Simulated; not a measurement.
# Be2P (element-swapped structure): how the settings move a single-point run

How sensitive is a single-point run of Be2P (element-swapped structure) to its settings? A reference run comes first, then four runs with altered input.

Computed with an electronic-structure code (reference: DFT PBE, plane waves, PAW, scalar-relativistic, no spin polarisation, unless a step's input says otherwise).

## 1. The system as given

Symmetry: P4/nmm, No. 129, tetragonal system. The conventional cell has a = 3.263 Å, b = 3.263 Å, c = 5.762 Å, α = 90.00°, β = 90.00°, γ = 90.00°. Around Be (site symmetry -4m2) lie 4 P at 2.27 Å and 8 Be at 2.31 to 2.48 Å. Be (site symmetry 4mm) is surrounded by 5 P at 2.30 to 2.33 Å and 4 Be at 2.48 Å. Around P (site symmetry 4mm) lie 9 Be at 2.27 to 2.33 Å.

Coordinates:

```cif
data_structure
_symmetry_space_group_name_H-M 'P4/nmm:1'
_symmetry_Int_Tables_number 129
_cell_length_a 3.2631
_cell_length_b 3.2631
_cell_length_c 5.7623
_cell_angle_alpha 90.000
_cell_angle_beta 90.000
_cell_angle_gamma 90.000
_cell_volume 61.36
loop_
_atom_site_label
_atom_site_type_symbol
_atom_site_symmetry_multiplicity
_atom_site_Wyckoff_symbol
_atom_site_fract_x
_atom_site_fract_y
_atom_site_fract_z
_atom_site_occupancy
Be1 Be 2 a 0.00000 0.00000 0.00000 1
Be2 Be 2 c 0.50000 0.00000 0.67500 1
P1 P 2 c 0.50000 0.00000 0.27500 1
```

## 2. The reference run

input.yaml reads:

```yaml
crystal:
  lattice:
    - [3.263074, 0.0, 0.0]
    - [0.0, 3.263074, 0.0]
    - [0.0, 0.0, 5.762314]
  atoms:
    - { symbol: Be, position: [0.0, 0.0, 0.0] }
    - { symbol: Be, position: [0.5, 0.5, 0.0] }
    - { symbol: Be, position: [0.5, 0.0, 0.675] }
    - { symbol: Be, position: [0.0, 0.5, 0.325] }
    - { symbol: P, position: [0.5, 0.0, 0.275] }
    - { symbol: P, position: [0.0, 0.5, 0.725] }
  symmetry: { tolerance: 0.0003 }
kpoints:
  mp_grid: { grid: [6, 6, 3], shift: [0, 0, 0] }
magnetization:
  spin_polarized: false
scf:
  occupations: { method: fermi_dirac }
hamiltonian:
  pseudopotentials: { kind: paw }
  xc: pbe
basis:
  ecutwfc: 420
output:
  forces: true
  stress: true
  eigenvalues: true
  write_density: true
  write_potential: true
  elf: true
  volumetric_format: npy
```

Started as:

```console
$ dft run input.yaml --threads 1 --pin off --max-ram 2560MiB --backend cpu --events-out ev --progress --plain --runs-dir out
```

The program printed (excerpt; [...] marks lines left out):

```text
Warning: RAYON_NUM_THREADS=1 ignored (pool sized by the plan → 1); use --threads N
[...]
Pseudopotentials: kind: paw
Pseudopotential: Be, paw, valence charge 2, recommended cutoff 420 eV (normal), Be.paw
Pseudopotential: P, paw, valence charge 5, recommended cutoff 420 eV (normal), P.paw
Functional definition: PBE
[...]
Crystal: 6 atoms, lattice volume = 61.355 Å³
Basis set: ecut = 420 eV, 1211 PW (Γ), exchange–correlation on 48×48×80 points (8 copies of the dense FFT grid, shifted against one another)
Bands: 15, of which v1, the nominal top of the filled ones, is band 9 counted from 1 (8 counted from 0)
Symmetry: 16 space group operations
Space group: P4/nmm (ITA 129), of the structure as read, at distance tolerance 1.2e-3 Å
k-points: 20 of 108
[...]
SCF iter   1: F=—  HF=-1881.577166 eV  |F-HF|=—  |Δ(HF+E_count)|=         —  Δρ=4.17e-3  dr2=1.45e-2  ethr=1.77e-3  ⟨swp⟩=5.6  Hψ=1848  notcnv=0
[...]
SCF iter   6: F=-1881.573868 eV  HF=-1881.573868 eV  |F-HF|=7.11e-10  |Δ(HF+E_count)|=   6.71e-9  Δρ=2.88e-6  dr2=6.07e-9  ethr=5.56e-10  ⟨swp⟩=8.1  Hψ=1911  notcnv=0
[...]
SCF converged after 6 iterations
Free energy (F): -1881.573868 eV
[...]
E sigma→0 (E₀):  -1881.561987 eV
Entropy (-TS):   -0.023763 eV (-3.961 meV/atom)
Fermi energy:    10.068187 eV
[...]
--- Forces (eV/Å), atoms counted from 1 ---
  atom   1  Be     0.00000000     0.00000000     0.00000000
  atom   2  Be    -0.00000000     0.00000000     0.00000000
  atom   3  Be     0.00000000     0.00000000     0.26666740
  atom   4  Be    -0.00000000     0.00000000    -0.26666740
  atom   5  P      0.00000000     0.00000000     0.20466688
  atom   6  P     -0.00000000     0.00000000    -0.20466688
[...]
--- Stress (GPa, compression-positive) ---
        6.151254       0.000000      -0.000000
        0.000000       6.151254       0.000000
       -0.000000       0.000000       0.726008
  P = ⅓ Tr σ = 4.3428 GPa (43.428 kbar)
--- Band table (eV; the first three rows and the last of 20) ---
  k-point 0: bands = ["-4.9823", "-2.7583", "0.9082", "5.8452", "5.8452", "8.1111", "8.6109", "8.6109", "9.9384", "11.7531", "11.7607", "11.7607", "12.3154", "12.4506", "13.6011"]
[...]
```

Run time: 0.87 s. Hardware: 1 thread of Intel Xeon 6975P-C (Granite Rapids), shared host; peak memory 0.36 GiB.

## 3. Changed: dispersion d3bjatm

Changes to input.yaml since step 2:

```diff
@@ -22,2 +22,3 @@
   xc: pbe
+  dispersion: d3bjatm
 basis:
```

Started as:

```console
$ dft run input.yaml --threads 1 --pin off --max-ram 2560MiB --backend cpu --events-out ev --progress --plain --runs-dir out
```

The program printed (excerpt; [...] marks lines left out):

```text
Warning: RAYON_NUM_THREADS=1 ignored (pool sized by the plan → 1); use --threads N
[...]
[... 4 set-up lines as earlier in the session ...]
[...]
Crystal: 6 atoms, lattice volume = 61.355 Å³
Basis set: ecut = 420 eV, 1211 PW (Γ), exchange–correlation on 48×48×80 points (8 copies of the dense FFT grid, shifted against one another)
Bands: 15, of which v1, the nominal top of the filled ones, is band 9 counted from 1 (8 counted from 0)
[... 2 set-up lines as earlier in the session ...]
k-points: 20 of 108
[...]
SCF iter   1: F=—  HF=-1883.721492 eV  |F-HF|=—  |Δ(HF+E_count)|=         —  Δρ=4.17e-3  dr2=1.45e-2  ethr=1.77e-3  ⟨swp⟩=5.6  Hψ=1848  notcnv=0
[...]
SCF converged after 6 iterations
Free energy (F): -1883.718194 eV
[...]
E sigma→0 (E₀):  -1883.706313 eV
Entropy (-TS):   -0.023763 eV (-3.961 meV/atom)
Fermi energy:    10.068187 eV
[...]
--- Forces (eV/Å), atoms counted from 1 ---
  atom   1  Be     0.00000000     0.00000000    -0.00000000
  atom   2  Be    -0.00000000     0.00000000     0.00000000
  atom   3  Be     0.00000000     0.00000000     0.26710910
  atom   4  Be    -0.00000000     0.00000000    -0.26710910
  atom   5  P      0.00000000     0.00000000     0.19588823
  atom   6  P     -0.00000000     0.00000000    -0.19588823
[...]
--- Stress (GPa, compression-positive) ---
        0.922574       0.000000      -0.000000
        0.000000       0.922574       0.000000
       -0.000000       0.000000      -4.556940
  P = ⅓ Tr σ = -0.9039 GPa (-9.039 kbar)
--- Band table (eV; the first three rows and the last of 20) ---
  k-point 0: bands = ["-4.9823", "-2.7583", "0.9082", "5.8452", "5.8452", "8.1111", "8.6109", "8.6109", "9.9384", "11.7531", "11.7607", "11.7607", "12.3154", "12.4506", "13.6011"]
[...]
```

It took 1.2 s on 1 thread of Intel Xeon 6975P-C (Granite Rapids), shared host; peak memory 0.37 GiB.

The energy moves by -357.4 meV/atom, nearly all of it the dispersion term itself (-357.4 meV/atom); that offset belongs to the model and is no gain or loss of stability; the pressure goes from 4.3 to -0.9 GPa.

## 4. Variant: occupations.width 0.05, dispersion d3bjatm, ecutwfc 33.1 Ry

Changes to input.yaml since step 2:

```diff
@@ -18,3 +18,3 @@
 scf:
-  occupations: { method: fermi_dirac }
+  occupations: { method: fermi_dirac, width: 0.05 }
 hamiltonian:
@@ -22,4 +22,5 @@
   xc: pbe
+  dispersion: d3bjatm
 basis:
-  ecutwfc: 420
+  ecutwfc: "33.1 Ry"
 output:
@@ -28,5 +29 @@
   eigenvalues: true
-  write_density: true
-  write_potential: true
-  elf: true
-  volumetric_format: npy
```

Started as:

```console
$ dft run input.yaml --threads 1 --pin off --max-ram 2560MiB --backend cpu --events-out ev --progress --plain --runs-dir out
```

The program printed (excerpt; [...] marks lines left out):

```text
Warning: RAYON_NUM_THREADS=1 ignored (pool sized by the plan → 1); use --threads N
[...]
[... 4 set-up lines as earlier in the session ...]
[...]
Crystal: 6 atoms, lattice volume = 61.355 Å³
Basis set: ecut = 450.3484423711014 eV, 1331 PW (Γ), exchange–correlation on 48×48×80 points (8 copies of the dense FFT grid, shifted against one another)
Bands: 15, of which v1, the nominal top of the filled ones, is band 9 counted from 1 (8 counted from 0)
[... 2 set-up lines as earlier in the session ...]
k-points: 20 of 108
[...]
SCF iter   1: F=—  HF=-1883.713811 eV  |F-HF|=—  |Δ(HF+E_count)|=         —  Δρ=4.16e-3  dr2=1.40e-2  ethr=1.77e-3  ⟨swp⟩=6.0  Hψ=1921  notcnv=0
[...]
SCF converged after 6 iterations
Free energy (F): -1883.710674 eV
[...]
E sigma→0 (E₀):  -1883.707959 eV
Entropy (-TS):   -0.005430 eV (-0.905 meV/atom)
Fermi energy:    10.041347 eV
[...]
--- Forces (eV/Å), atoms counted from 1 ---
  atom   1  Be     0.00000000     0.00000000     0.00000000
  atom   2  Be    -0.00000000     0.00000000    -0.00000000
  atom   3  Be     0.00000000     0.00000000     0.26055525
  atom   4  Be    -0.00000000     0.00000000    -0.26055525
  atom   5  P      0.00000000     0.00000000     0.20403901
  atom   6  P     -0.00000000     0.00000000    -0.20403901
[...]
--- Stress (GPa, compression-positive) ---
        0.686272       0.000000      -0.000000
        0.000000       0.686272       0.000000
       -0.000000       0.000000      -4.222961
  P = ⅓ Tr σ = -0.9501 GPa (-9.501 kbar)
--- Band table (eV; the first three rows and the last of 20) ---
  k-point 0: bands = ["-4.9825", "-2.7587", "0.9086", "5.8448", "5.8448", "8.1113", "8.6104", "8.6104", "9.9367", "11.7534", "11.7610", "11.7610", "12.3154", "12.4504", "13.5992"]
[...]
```

Run time: 1.1 s. Hardware: 1 thread of Intel Xeon 6975P-C (Granite Rapids), shared host; peak memory 0.37 GiB.

The energy moves by -357.7 meV/atom, nearly all of it the dispersion term itself (-357.4 meV/atom); that offset belongs to the model and is no gain or loss of stability; the pressure goes from 4.3 to -1.0 GPa.

## 5. Changing settings: scf.algorithm direct_min, dispersion d4

Changes to input.yaml since step 2:

```diff
@@ -19,2 +19,3 @@
   occupations: { method: fermi_dirac }
+  algorithm: direct_min
 hamiltonian:
@@ -22,2 +23,3 @@
   xc: pbe
+  dispersion: d4
 basis:
@@ -28,5 +30 @@
   eigenvalues: true
-  write_density: true
-  write_potential: true
-  elf: true
-  volumetric_format: npy
```

Started as:

```console
$ dft run input.yaml --threads 1 --pin off --max-ram 2560MiB --backend cpu --events-out ev --progress --plain --runs-dir out
```

The program printed (excerpt; [...] marks lines left out):

```text
Warning: RAYON_NUM_THREADS=1 ignored (pool sized by the plan → 1); use --threads N
[...]
[... 4 set-up lines as earlier in the session ...]
[...]
Crystal: 6 atoms, lattice volume = 61.355 Å³
Basis set: ecut = 420 eV, 1211 PW (Γ), exchange–correlation on 48×48×80 points (8 copies of the dense FFT grid, shifted against one another)
Bands: 15, of which v1, the nominal top of the filled ones, is band 9 counted from 1 (8 counted from 0)
[... 2 set-up lines as earlier in the session ...]
k-points: 20 of 108
[...]
SCF iter   1: F=—  HF=-1882.961305 eV  |F-HF|=—  |Δ(HF+E_count)|=         —  Δρ=4.19e-3  dr2=1.50e-2  ethr=1.77e-3  ⟨swp⟩=9.4  Hψ=1685  notcnv=0
[...]
Free energy (F): -1882.958446 eV
[...]
E sigma→0 (E₀):  -1882.946564 eV
Entropy (-TS):   -0.023763 eV (-3.961 meV/atom)
Fermi energy:    10.068189 eV
[...]
--- Forces (eV/Å), atoms counted from 1 ---
  atom   1  Be     0.00000000     0.00000000    -0.00000000
  atom   2  Be    -0.00000000     0.00000000     0.00000000
  atom   3  Be     0.00000000     0.00000000     0.26541042
  atom   4  Be    -0.00000000     0.00000000    -0.26541042
  atom   5  P      0.00000000     0.00000000     0.19451002
  atom   6  P     -0.00000000     0.00000000    -0.19451002
[...]
--- Stress (GPa, compression-positive) ---
        2.755502       0.000000      -0.000000
        0.000000       2.755502       0.000000
       -0.000000       0.000000      -2.743363
  P = ⅓ Tr σ = 0.9225 GPa (9.225 kbar)
--- Band table (eV; the first three rows and the last of 20) ---
  k-point 0: bands = ["-4.9823", "-2.7583", "0.9082", "5.8452", "5.8452", "8.1110", "8.6108", "8.6108", "9.9384", "11.7531", "11.7607", "11.7607", "12.3154", "12.4506", "13.6011"]
[...]
```

It took 1.9 s on 1 thread of Intel Xeon 6975P-C (Granite Rapids), shared host; peak memory 0.38 GiB.

The energy moves by -230.8 meV/atom, nearly all of it the dispersion term itself (-230.8 meV/atom); that offset belongs to the model and is no gain or loss of stability; the pressure goes from 4.3 to 0.9 GPa.

## 6. Changed: mp_grid.grid [4, 4, 2], occupations.width 0.025

Changes to input.yaml since step 2:

```diff
@@ -14,3 +14,3 @@
 kpoints:
-  mp_grid: { grid: [6, 6, 3], shift: [0, 0, 0] }
+  mp_grid: { grid: [4, 4, 2], shift: [0, 0, 0] }
 magnetization:
@@ -18,3 +18,3 @@
 scf:
-  occupations: { method: fermi_dirac }
+  occupations: { method: fermi_dirac, width: 0.025 }
 hamiltonian:
@@ -28,5 +28 @@
   eigenvalues: true
-  write_density: true
-  write_potential: true
-  elf: true
-  volumetric_format: npy
```

Started as:

```console
$ dft run input.yaml --threads 1 --pin off --max-ram 2560MiB --backend cpu --events-out ev --progress --plain --runs-dir out
```

The program printed (excerpt; [...] marks lines left out):

```text
Warning: RAYON_NUM_THREADS=1 ignored (pool sized by the plan → 1); use --threads N
[...]
[... 4 set-up lines as earlier in the session ...]
[...]
Crystal: 6 atoms, lattice volume = 61.355 Å³
Basis set: ecut = 420 eV, 1211 PW (Γ), exchange–correlation on 48×48×80 points (8 copies of the dense FFT grid, shifted against one another)
Bands: 15, of which v1, the nominal top of the filled ones, is band 9 counted from 1 (8 counted from 0)
[... 2 set-up lines as earlier in the session ...]
k-points: 12 of 32
[...]
SCF iter   1: F=—  HF=-1881.283825 eV  |F-HF|=—  |Δ(HF+E_count)|=         —  Δρ=6.59e-3  dr2=5.13e-2  ethr=1.77e-3  ⟨swp⟩=6.2  Hψ=1177  notcnv=0
[...]
SCF converged after 6 iterations
Free energy (F): -1881.270827 eV
[...]
E sigma→0 (E₀):  -1881.266638 eV
Entropy (-TS):   -0.008378 eV (-1.396 meV/atom)
Fermi energy:    10.205044 eV
[...]
--- Forces (eV/Å), atoms counted from 1 ---
  atom   1  Be     0.00000000     0.00000000    -0.00000000
  atom   2  Be    -0.00000000     0.00000000     0.00000000
  atom   3  Be     0.00000000     0.00000000     0.28672014
  atom   4  Be     0.00000000     0.00000000    -0.28672014
  atom   5  P      0.00000000     0.00000000    -0.17303070
  atom   6  P      0.00000000     0.00000000     0.17303070
[...]
--- Stress (GPa, compression-positive) ---
       11.010304       0.000000      -0.000000
        0.000000      11.010304      -0.000000
       -0.000000      -0.000000      -6.186062
  P = ⅓ Tr σ = 5.2782 GPa (52.782 kbar)
--- Band table (eV; the first three rows and the last of 12) ---
  k-point 0: bands = ["-4.9617", "-2.7166", "0.8838", "5.8685", "5.8685", "8.0934", "8.6536", "8.6536", "9.9735", "11.7426", "11.7426", "11.7728", "12.3474", "12.4647", "13.6412"]
[...]
```

Wall time 0.52 s (1 thread of Intel Xeon 6975P-C (Granite Rapids), shared host); peak memory 0.34 GiB.

Changing the k-point mesh and smearing moves the energy by +49.2 meV/atom (σ→0 values), and the pressure goes from 4.3 to 5.3 GPa and the largest force goes from 0.27 to 0.29 eV/Å. More than one kind of setting changed, and this run alone doesn't tell their shares apart. The variant is not converged in its settings.

## 7. Side by side

| run | ending | energy change | pressure (GPa) | gap (eV) | force (eV/Å) | cycles | time |
| --- | --- | --- | --- | --- | --- | --- | --- |
| reference | converged | 0 | 4.3 | 0.00 | 0.27 | 6 | 0.87 s |
| 1: dispersion d3bjatm | converged | -357.4 meV/atom (offset of the dispersion model) | -0.9 | 0.00 | 0.27 | 6 | 1.2 s |
| 2: occupations.width 0.05, dispersion d3bjatm, ecutwfc 33.1 Ry | converged | -357.7 meV/atom (σ→0) (offset of the dispersion model) | -1.0 | 0.00 | 0.26 | 6 | 1.1 s |
| 3: scf.algorithm direct_min, dispersion d4 | converged | -230.8 meV/atom (offset of the dispersion model) | 0.9 | 0.00 | 0.27 | 5 | 1.9 s |
| 4: mp_grid.grid [4, 4, 2], occupations.width 0.025 | converged | +49.2 meV/atom (σ→0) | 5.3 | 0.00 | 0.29 | 6 | 0.52 s |

Times don't compare one to one where runs were asked for different outputs or read a saved state (see the inputs); cycles may leave out searches for a lower state.

Residual by cycle in the longest SCF loop of each run; runs are numbered as in the table. The quantity is the density residual dr2, in eV.

| cycle | reference | run 1 | run 2 | run 3 | run 4 |
| --- | --- | --- | --- | --- | --- |
| 1 | 0.0145 | 0.0145 | 0.014 | 0.015 | 0.0513 |
| 2 | 0.00477 | 0.00477 | 0.00456 | 0.00239 | 0.0151 |
| 3 | 5.7e-5 | 5.7e-5 | 5.6e-5 | 1.4e-4 | 2.0e-4 |
| 4 | 8.5e-6 | 8.5e-6 | 8.3e-6 | 5.8e-6 | 2.3e-5 |
| 5 | 1.7e-7 | 1.7e-7 | 1.7e-7 | 7.9e-9 | 4.6e-7 |
| 6 | 6.1e-9 | 6.1e-9 | 4.9e-9 | - | 2.0e-8 |

What this shows: «mp_grid.grid [4, 4, 2], occupations.width 0.025» moves the energy by +49.2 meV/atom.

Caveats on the reference run: its mesh is coarse for a cell with so small a gap or none; the structure is made up and not relaxed.
